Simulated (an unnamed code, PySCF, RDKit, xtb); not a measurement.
**WN3H4F: ranking a sample of isomers**

Which of a sample of isomers of WN3H4F is the most stable in the gas at 298.15 K, and what are its properties? The sample is small against all isomers, and the most stable one of this formula need not be in it. One structure proposed beforehand is put among the starts (marked given), to see whether the search confirms or beats it.

The funnel: GFN2-xTB relaxations, single points with a density functional, relaxations at PBE0-D4/def2-SVP, harmonic vibrations, and a last energy at a higher level. All values are calculated.

1 further run of the same task is left out (set aside as unsound or not needed).

**1. Possible bonding patterns**

Isomers were drawn by moving bonds and hydrogen atoms under normal valences; this is a sample, not all of them. O–O, O–halogen and N–halogen bonds and N–N–N chains are not drawn. That gives 1 candidate.

```
label                     SMILES     spin
 c746  [NH]=[W](=[NH])([NH2])[F]  singlet
```

Candidates are built by distance geometry, with a force field where one applies, in up to four conformers (letters a to d). 6 more come from a given structure, shaken or with two atoms exchanged.

**2. Search with GFN2-xTB**

All 9 starts are relaxed the same way. One of them, c100 (given structure shaken), in full:

The input, start.xyz:

```xyz
9
c100
F      0.010545     0.357924    -2.528600
N     -0.717238     2.368059     0.052404
N      1.803006     0.533515    -0.118025
N     -1.003388    -1.449311     0.115637
W     -0.073525     0.551940    -0.378320
H     -1.158692     2.002481     0.507458
H      2.613633     0.419444     0.930400
H     -0.337137    -2.283275     0.151032
H     -2.005430    -1.492610     0.323476
```

Command:

```bash
xtb start.xyz --gfn 2 --opt
```

Standard output, shortened:

```text
* xtb version 6.7.1
[...]
          :  # basis functions                  30          :
[...]
          :  # electrons                        32          :
[...]
          :  Hamiltonian                  GFN2-xTB          :
[...]
          :  net charge                          0          :
          :  unpaired electrons                  0          :
[...]
   *** convergence criteria satisfied after 32 iterations ***
[...]
   *** GEOMETRY OPTIMIZATION CONVERGED AFTER 33 ITERATIONS ***
[...]
   *** convergence criteria satisfied after 4 iterations ***
[...]
         ::                     SUMMARY                     ::
         :::::::::::::::::::::::::::::::::::::::::::::::::::::
         :: total energy             -18.013710196902 Eh    ::
         :: gradient norm              0.000595436214 Eh/a0 ::
         :: HOMO-LUMO gap              2.715202899000 eV    ::
         ::.................................................::
         :: SCC energy               -18.138737393571 Eh    ::
         :: -> isotropic ES            0.011001170056 Eh    ::
         :: -> anisotropic ES          0.007346033493 Eh    ::
         :: -> anisotropic XC          0.009086247515 Eh    ::
         :: -> dispersion             -0.005332706034 Eh    ::
         :: repulsion energy           0.125027196669 Eh    ::
         :: add. restraining           0.000000000000 Eh    ::
         :: total charge              -0.000000000000 e     ::
         :::::::::::::::::::::::::::::::::::::::::::::::::::::
[...]
        16        2.0000           -0.3562344              -9.6936 (HOMO)
        17                         -0.2564525              -6.9784 (LUMO)
[...]
     #   Z          covCN         q      C6AA      α(0)
     1   9 F        0.756    -0.317    12.520     4.179
     2   7 N        1.743    -0.464    33.181     8.525
     3   7 N        1.743    -0.464    33.180     8.525
     4   7 N        2.595    -0.373    29.654     8.088
     5  74 W        3.402     0.840   419.255    45.160
     6   1 H        0.860     0.189     1.163     1.689
     7   1 H        0.860     0.189     1.162     1.689
     8   1 H        0.859     0.200     1.105     1.647
     9   1 H        0.859     0.200     1.106     1.647
[...]
     #   Z sym  total        # sym  WBO       # sym  WBO       # sym  WBO
 ---------------------------------------------------------------------------
     1   9 F    1.165 --     5 W    1.009
     2   7 N    3.328 --     5 W    2.252     6 H    0.877
     3   7 N    3.328 --     5 W    2.252     7 H    0.877
     4   7 N    3.246 --     5 W    1.303     9 H    0.884     8 H    0.884
     5  74 W    7.104 --     3 N    2.252     2 N    2.252     4 N    1.303
                             1 F    1.009
     6   1 H    0.964 --     2 N    0.877
     7   1 H    0.964 --     3 N    0.877
     8   1 H    0.960 --     4 N    0.884
     9   1 H    0.960 --     4 N    0.884
 ---------------------------------------------------------------------------
[...]
molecular dipole:
                 x           y           z       tot (Debye)
 q only:       -0.458      -0.770       1.078
   full:       -0.668      -1.193       0.252       3.535
molecular quadrupole (traceless):
[...]
          | TOTAL ENERGY              -18.013710196902 Eh   |
          | GRADIENT NORM               0.000595436214 Eh/α |
          | HOMO-LUMO GAP               2.715202899000 eV   |
           -------------------------------------------------
[...]
```

**3. Distinct minima at GFN2-xTB**

9 of the 9 relaxations converged; 7 ended on a minimum already found. 2 distinct structures remain:

```
label    start               SMILES after     spin  energy (kcal/mol)
 c535  altered  [NH]=[W](=[NH])([NH2])[F]  singlet                0.0
 c489  altered  [NH][WH]([NH])([NH])[F] ‡  triplet               30.9
```

‡ marks the bonded skeleton alone, with all bonds drawn single: no Lewis structure was assigned that passes a check against the bond lengths.

GFN2-xTB has no spin polarisation, so it can't rank spin states and is rough for open shells.

**4. Screening with a density functional**

A choice of the minima (the low ones first, few conformers of a pattern, up to a cap) and the lowest that fell apart get a single point at r2SCAN-D4/def2-SVP on the tight-binding geometry. The lowest singlets are also tried as triplets at the same geometry (label ending in t). The first, c535:

The input, input.yaml:

```yaml
crystal:
  periodic: [false, false, false]
  atoms:
    - {symbol: F, position_ang: [0.126350, 0.320960, -2.621103]}
    - {symbol: N, position_ang: [-0.704364, 1.833129, -0.116362]}
    - {symbol: "N", position_ang: [1.770100, 0.172463, -0.065081]}
    - {symbol: N, position_ang: [-0.945589, -1.199569, -0.044422]}
    - {symbol: W, position_ang: [0.114280, 0.359928, -0.710593]}
    - {symbol: H, position_ang: [-0.948009, 2.712374, 0.345578]}
    - {symbol: H, position_ang: [2.662744, 0.288578, 0.420124]}
    - {symbol: H, position_ang: [-0.554513, -2.085949, 0.296691]}
    - {symbol: H, position_ang: [-1.926226, -1.169767, 0.258728]}
basis:
  gaussian: {orbitals: def2-SVP}
hamiltonian: {xc: {name: r2SCAN}, dispersion: d4}
scf: {lower_state_search: "off"}
output: {orbitals: {seedname: orbitals}}
```

Command:

```bash
dft run input.yaml --threads 2 --pin off --max-ram 5220MiB --events-out events.jsonl --progress --plain --runs-dir runs
```

Standard output, shortened:

```text
Warning: RAYON_NUM_THREADS=2 ignored (pool sized by the plan → 2); use --threads N
Functional definition: r2SCAN
  name "r2SCAN"
[...]
1203 factors; their error is unknown
[...]
mean field -9073.11910375 eV, -333.4309770818 hartree, gradient 2.2e-6 eV, S^2 0.000000; 0 other end points of the search recorded, 0 dependent functions left out
reference -9073.11912758 eV, -333.4309779575 hartree; 24, 24 occupied and 84, 84 virtual orbitals, 1203 factors
Total energy: -9073.16777292 eV, -333.4327656409 hartree
Checks for a lower state left out: stability, starts, cluster_reference, orbital_swaps, neighbouring_geometries, increment
```

Wall time 1.9 s (2 threads of Intel Xeon Platinum 8488C (Sapphire Rapids), shared host).

Relative energies in kcal/mol, each column from its lowest structure that stays in one piece:

```
label                     SMILES     spin  GFN2-xTB  r2SCAN-D4/def2-SVP
 c535  [NH]=[W](=[NH])([NH2])[F]  singlet       0.0                 0.0
c535t  [NH]=[W](=[NH])([NH2])[F]  triplet         –                96.3
 c489  [NH][WH]([NH])([NH])[F] ‡  triplet      30.9               120.6
```

‡ marks the bonded skeleton alone, with all bonds drawn single: no Lewis structure was assigned that passes a check against the bond lengths.

**5. Refinement at PBE0-D4/def2-SVP**

3 candidates are relaxed at PBE0-D4/def2-SVP (chosen among the lowest in one piece, with other spins of them). The first, c535:

The input, input.yaml:

```yaml
basis:
  gaussian: {orbitals: def2-SVP}
crystal:
  periodic: [false, false, false]
  atoms:
    - {symbol: F, position_ang: [0.126350, 0.320960, -2.621103]}
    - {symbol: N, position_ang: [-0.704364, 1.833129, -0.116362]}
    - {symbol: N, position_ang: [1.770100, 0.172463, -0.065081]}
    - {symbol: "N", position_ang: [-0.945589, -1.199569, -0.044422]}
    - {symbol: W, position_ang: [0.114280, 0.359928, -0.710593]}
    - {symbol: H, position_ang: [-0.948009, 2.712374, 0.345578]}
    - {symbol: H, position_ang: [2.662744, 0.288578, 0.420124]}
    - {symbol: H, position_ang: [-0.554513, -2.085949, 0.296691]}
    - {symbol: H, position_ang: [-1.926226, -1.169767, 0.258728]}
hamiltonian: {xc: pbe0, dispersion: d4}
scf: {lower_state_search: "off"}
relax: {f_tol: 0.003}
```

Command:

```bash
dft run input.yaml --threads 2 --pin off --max-ram 5220MiB --events-out events.jsonl --progress --plain --runs-dir runs
```

Standard output, shortened:

```text
Warning: RAYON_NUM_THREADS=2 ignored (pool sized by the plan → 2); use --threads N
[...]
Functional definition: PBE0
  name "PBE0"
[...]
1187 factors; integrals over basis functions are off by at most 4.5e-4 eV
[...]
mean field -9067.28975981 eV, -333.2167526432 hartree, gradient 6.7e-6 eV, S^2 0.000000; 0 other end points of the search recorded, 0 dependent functions left out
[...]
reference -9067.28981052 eV, -333.2167545069 hartree; 24, 24 occupied and 84, 84 virtual orbitals, 1187 factors
relax step   1: F+E_penalty+E_count = -9067.46249765 eV  Δ(F+E_penalty+E_count) = +0.000e0 eV  max|allowed force component| = 1.520e0 eV/Å  Δτ_max = 0.0000 Å  (17 SCF iters, accepted)
[...]
relax step   3: F+E_penalty+E_count = -9067.65473840 eV  Δ(F+E_penalty+E_count) = -1.939e-2 eV  max|allowed force component| = 2.262e-1 eV/Å  Δτ_max = 0.0325 Å  (22 SCF iters, accepted)
[...]
Atom 0 at     0.157101     0.363948    -2.621212 Å, force     0.000430     0.000740    -0.000268 eV/Å
Atom 1 at    -0.712491     1.755311    -0.142078 Å, force    -0.000125    -0.000081    -0.000129 eV/Å
Atom 2 at     1.701796     0.135283    -0.091480 Å, force     0.000198    -0.000109    -0.000014 eV/Å
Atom 3 at    -0.935227    -1.182917    -0.031867 Å, force     0.000489     0.000912     0.000043 eV/Å
Atom 4 at     0.084683     0.315090    -0.732635 Å, force    -0.001542    -0.002289     0.000611 eV/Å
Atom 5 at    -0.819085     2.625208     0.368453 Å, force     0.000019     0.000284    -0.000000 eV/Å
Atom 6 at     2.532166     0.376416     0.438680 Å, force     0.000102     0.000078    -0.000070 eV/Å
Atom 7 at    -0.513074    -2.043840     0.302299 Å, force    -0.000117     0.000429    -0.000028 eV/Å
Atom 8 at    -1.901097    -1.112351     0.273400 Å, force     0.000547     0.000035    -0.000146 eV/Å
Dipole moment:    -0.108463    -0.141773     0.636818 e Å
Checks for a lower state left out: stability, starts, cluster_reference, orbital_swaps, neighbouring_geometries, increment
```

Run time: 32 s. Hardware: 2 threads of Intel Xeon Platinum 8488C (Sapphire Rapids), shared host.

Energy change by step (eV): 0.0000, -0.1729, -0.1922, -0.1995, -0.2030, -0.2029, -0.2035, -0.2035, -0.2035.

After the run. Bond lengths: F1–W5 1.891 Å, N2–W5 1.749 Å, N3–W5 1.749 Å, N4–W5 1.943 Å, N2–H6 1.014 Å, N3–H7 1.014 Å, N4–H8 1.015 Å, N4–H9 1.015 Å. Some angles: F1–W5–N2 109.5°, F1–W5–N3 109.5°, F1–W5–N4 113.6°, N2–W5–N3 112.5°, N2–W5–N4 105.9°, N3–W5–N4 105.9°, W5–N2–H6 157.5°, W5–N3–H7 157.5°, W5–N4–H8 123.7°, W5–N4–H9 123.7°.

**6. Ranking at PBE0-D4/def2-SVP**

```
label     spin  r2SCAN-D4/def2-SVP (kcal/mol)  PBE0-D4/def2-SVP, relaxed (kcal/mol)     time
 c535  singlet                            0.0                                   0.0     32 s
c535t  triplet                           96.3                                  61.7  2.9 min
 c489  triplet                          120.6                                 104.0  4.9 min
```

c535: Bond lengths: F1–W5 1.891 Å, N2–W5 1.749 Å, N3–W5 1.749 Å, N4–W5 1.943 Å, N2–H6 1.014 Å, N3–H7 1.014 Å, N4–H8 1.015 Å, N4–H9 1.015 Å. Some angles: F1–W5–N2 109.5°, F1–W5–N3 109.5°, F1–W5–N4 113.6°, N2–W5–N3 112.5°, N2–W5–N4 105.9°, N3–W5–N4 105.9°, W5–N2–H6 157.5°, W5–N3–H7 157.5°, W5–N4–H8 123.7°, W5–N4–H9 123.7°.

c535t: Bond lengths: F1–W5 1.925 Å, N2–W5 1.812 Å, N3–W5 1.811 Å, N4–W5 1.946 Å, N2–H6 1.017 Å, N3–H7 1.017 Å, N4–H8 1.021 Å, N4–H9 1.015 Å. Some angles: F1–W5–N2 119.7°, F1–W5–N3 119.8°, F1–W5–N4 83.0°, N2–W5–N3 103.7°, N2–W5–N4 115.2°, N3–W5–N4 115.1°, W5–N2–H6 160.7°, W5–N3–H7 160.8°, W5–N4–H8 121.2°, W5–N4–H9 127.2°.

c489: Bond lengths: F1–W5 1.898 Å, N2–W5 1.764 Å, N3–W5 1.963 Å, N4–W5 1.819 Å, N2–H6 1.015 Å, N3–H7 1.023 Å, N4–H8 1.015 Å, W5–H9 1.751 Å. Some angles: F1–W5–N2 116.9°, F1–W5–N3 97.3°, F1–W5–N4 103.3°, N2–W5–N3 95.1°, N2–W5–N4 107.5°, N3–W5–N4 137.7°, F1–W5–H9 137.1°, N2–W5–H9 105.4°, N3–W5–H9 71.3°, N4–W5–H9 68.4°.

**7. Vibrations and thermal terms**

The lowest few in one piece go on as finalists. Harmonic vibrations at PBE0-D4/def2-SVP test each finalist and give the zero-point energy and the thermal terms. The first, c535:

The input, input.yaml:

```yaml
basis:
  gaussian: {orbitals: def2-SVP}
crystal:
  periodic: [false, false, false]
  atoms:
    - {symbol: F, position_ang: [0.157101, 0.363948, -2.621212]}
    - {symbol: N, position_ang: [-0.712491, 1.755311, -0.142078]}
    - {symbol: N, position_ang: [1.701796, 0.135283, -0.091480]}
    - {symbol: "N", position_ang: [-0.935227, -1.182917, -0.031867]}
    - {symbol: W, position_ang: [0.084683, 0.315090, -0.732635]}
    - {symbol: H, position_ang: [-0.819085, 2.625208, 0.368453]}
    - {symbol: H, position_ang: [2.532166, 0.376416, 0.438680]}
    - {symbol: H, position_ang: [-0.513074, -2.043840, 0.302299]}
    - {symbol: H, position_ang: [-1.901097, -1.112351, 0.273400]}
hamiltonian: {xc: pbe0, dispersion: d4}
scf: {lower_state_search: "off"}
phonons: {}
```

Command:

```bash
dft run input.yaml --threads 2 --pin off --max-ram 5220MiB --events-out events.jsonl --progress --plain --runs-dir runs
```

Standard output, shortened:

```text
Warning: RAYON_NUM_THREADS=2 ignored (pool sized by the plan → 2); use --threads N
[... 2 set-up lines as earlier in the session ...]
[...]
1187 factors; integrals over basis functions are off by at most 3.9e-4 eV
[...]
mean field -9067.48852227 eV, -333.2240570291 hartree, gradient 8.2e-7 eV, S^2 0.000000; 0 other end points of the search recorded, 0 dependent functions left out
[...]
reference -9067.48857380 eV, -333.2240589227 hartree; 24, 24 occupied and 84, 84 virtual orbitals, 1187 factors
[...]
1187 factors; integrals over basis functions are off by at most 3.9e-4 eV
mean field -9067.48852001 eV, -333.2240569459 hartree, gradient 1.7e-6 eV, S^2 0.000000; 0 other end points of the search recorded, 0 dependent functions left out
[...]
reference -9067.48857153 eV, -333.2240588394 hartree; 24, 24 occupied and 84, 84 virtual orbitals, 1187 factors
[...]
1187 factors; integrals over basis functions are off by at most 3.9e-4 eV
[...]
Atom 2 at     1.701796     0.135283    -0.091480 Å, force     0.001270    -0.000228     0.000638 eV/Å
Atom 3 at    -0.935227    -1.182917    -0.031867 Å, force     0.000402     0.000730    -0.000003 eV/Å
Atom 4 at     0.084683     0.315090    -0.732635 Å, force    -0.002097    -0.002995    -0.000544 eV/Å
Atom 5 at    -0.819085     2.625208     0.368453 Å, force     0.000023     0.000267    -0.000022 eV/Å
Atom 6 at     2.532166     0.376416     0.438680 Å, force     0.000114     0.000088    -0.000077 eV/Å
Atom 7 at    -0.513074    -2.043840     0.302299 Å, force    -0.000050     0.000487     0.000002 eV/Å
Atom 8 at    -1.901097    -1.112351     0.273400 Å, force     0.000563     0.000118    -0.000113 eV/Å
Dipole moment:    -0.108462    -0.141774     0.636818 e Å
Vibrations: 187.05 220.40 234.55 235.79 287.16 365.90 451.41 508.60 608.71 634.70 673.07 710.64 715.14 733.46 1003.04 1044.43 1520.65 3594.91 3673.77 3677.25 3697.67 cm⁻¹, zero-point energy 1.536058 eV
Checks for a lower state left out: stability, starts, cluster_reference, orbital_swaps, neighbouring_geometries, increment
```

It took 2.8 min on 2 threads of Intel Xeon Platinum 8488C (Sapphire Rapids), shared host.

**8. Thermal terms of the finalists**

At 298.15 K and 1 atm, ideal gas, rigid rotor and harmonic oscillator:

```
label                     SMILES     spin  point group  lowest mode (cm⁻¹)  zero-point (kcal/mol)  G − E (kcal/mol)
 c535  [NH]=[W](=[NH])([NH2])[F]  singlet           Cs                 187                   35.4              15.6
c535t  [NH]=[W](=[NH])([NH2])[F]  triplet           Cs                  58                   33.6              12.3
 c489  [NH][WH]([NH])([NH])[F] ‡  triplet           C1                  91                   30.0               8.4
```

Chiral structures get −RT ln 2 for their mirror image.

‡ marks the bonded skeleton alone, with all bonds drawn single: no Lewis structure was assigned that passes a check against the bond lengths.

**9. Energies at the top level**

Single points at CCSD(T)/def2-SVP on the refined geometries decide the order.

c535, CCSD(T)/def2-SVP:

The input, input.yaml:

```yaml
crystal:
  periodic: [false, false, false]
  atoms:
    - {symbol: F, position_ang: [0.157101, 0.363948, -2.621212]}
    - {symbol: "N", position_ang: [-0.712491, 1.755311, -0.142078]}
    - {symbol: N, position_ang: [1.701796, 0.135283, -0.091480]}
    - {symbol: "N", position_ang: [-0.935227, -1.182917, -0.031867]}
    - {symbol: W, position_ang: [0.084683, 0.315090, -0.732635]}
    - {symbol: H, position_ang: [-0.819085, 2.625208, 0.368453]}
    - {symbol: H, position_ang: [2.532166, 0.376416, 0.438680]}
    - {symbol: H, position_ang: [-0.513074, -2.043840, 0.302299]}
    - {symbol: H, position_ang: [-1.901097, -1.112351, 0.273400]}
basis:
  gaussian:
    orbitals: def2-SVP
magnetization:
  spin_polarized: false
  initial_magnetization: 0
correlation:
  method: ccsd_t
  frozen_orbitals: {"N": 1, F: 1, H: 0, W: 0}
```

Command:

```bash
dft run input.yaml --threads 2 --pin off --max-ram 5220MiB --events-out events.jsonl --progress --plain --runs-dir runs
```

Standard output, shortened:

```text
Warning: RAYON_NUM_THREADS=2 ignored (pool sized by the plan → 2); use --threads N
Functional definition: HF
  name "HF"
[...]
1081 factors; integrals over basis functions are off by at most 1.2e-3 eV
[...]
mean field -9016.81179203 eV, -331.3617215424 hartree, gradient 2.6e-6 eV, S^2 0.000000; 0 other end points of the search recorded, 0 dependent functions left out
4 core orbitals not correlated: weight in the atoms' cores, before any rotation towards them, 1.000 or more for the frozen orbitals, at most 0.000 for the correlated occupied ones
reference -9016.81179203 eV, -331.3617215424 hartree; 20, 20 occupied and 84, 84 virtual orbitals, 1081 factors
second order -29.57242118 eV of doubles, -0.00000000 eV of singles
cycle   1  -27.07907814 eV  change     2.5e0 eV  update   2.4e-1
[...]
cycle  10  -28.66098317 eV  change   -3.5e-5 eV  update   3.8e-5
perturbative correction -1.30427479 eV, -0.0479312146 hartree
Total energy: -9046.77704999 eV, -332.4629244615 hartree
```

Wall time 25 s (2 threads of Intel Xeon Platinum 8488C (Sapphire Rapids), shared host); peak memory 0.66 GiB.

**10. c535 at MP2/def2-TZVPP**

The input, input.yaml:

```yaml
basis:
  gaussian:
    orbitals: def2-TZVPP
crystal:
  periodic: [false, false, false]
  atoms:
    - {symbol: F, position_ang: [0.157101, 0.363948, -2.621212]}
    - {symbol: N, position_ang: [-0.712491, 1.755311, -0.142078]}
    - {symbol: "N", position_ang: [1.701796, 0.135283, -0.091480]}
    - {symbol: "N", position_ang: [-0.935227, -1.182917, -0.031867]}
    - {symbol: W, position_ang: [0.084683, 0.315090, -0.732635]}
    - {symbol: H, position_ang: [-0.819085, 2.625208, 0.368453]}
    - {symbol: H, position_ang: [2.532166, 0.376416, 0.438680]}
    - {symbol: H, position_ang: [-0.513074, -2.043840, 0.302299]}
    - {symbol: H, position_ang: [-1.901097, -1.112351, 0.273400]}
magnetization:
  spin_polarized: false
correlation:
  method: mp2
  frozen_orbitals: {"N": 1, F: 1, H: 0, W: 0}
```

Command:

```bash
dft run input.yaml --threads 2 --pin off --max-ram 5220MiB --events-out events.jsonl --progress --plain --runs-dir runs
```

Standard output:

```text
Warning: RAYON_NUM_THREADS=2 ignored (pool sized by the plan → 2); use --threads N
[... 2 set-up lines as earlier in the session ...]
  exchange = exact_x
  correlation = 0
1482 factors; integrals over basis functions are off by at most 1.1e-3 eV
mean field evaluation 1: about -9016.3887 eV, gradient 7.5e1 eV
mean field evaluation 2: about -9016.5908 eV, gradient 7.5e1 eV
mean field evaluation 4: about -9026.3874 eV, gradient 1.2e1 eV
mean field evaluation 8: about -9026.7097 eV, gradient 9.6e-1 eV
mean field evaluation 16: about -9026.7127 eV, gradient 1.0e-5 eV
mean field -9026.71273396 eV, -331.7255744474 hartree, gradient 2.0e-6 eV, S^2 0.000000; 0 other end points of the search recorded, 0 dependent functions left out
4 core orbitals not correlated: weight in the atoms' cores, before any rotation towards them, 1.000 or more for the frozen orbitals, at most 0.000 for the correlated occupied ones
reference -9026.71273396 eV, -331.7255744474 hartree; 20, 20 occupied and 212, 212 virtual orbitals, 1482 factors
second order -38.18760683 eV of doubles, -0.00000000 eV of singles
Total energy: -9064.90034079 eV, -333.1289431140 hartree
```

Wall time 9.3 s (2 threads of Intel Xeon Platinum 8488C (Sapphire Rapids), shared host); peak memory 0.56 GiB.

[end of part 1 of 2]
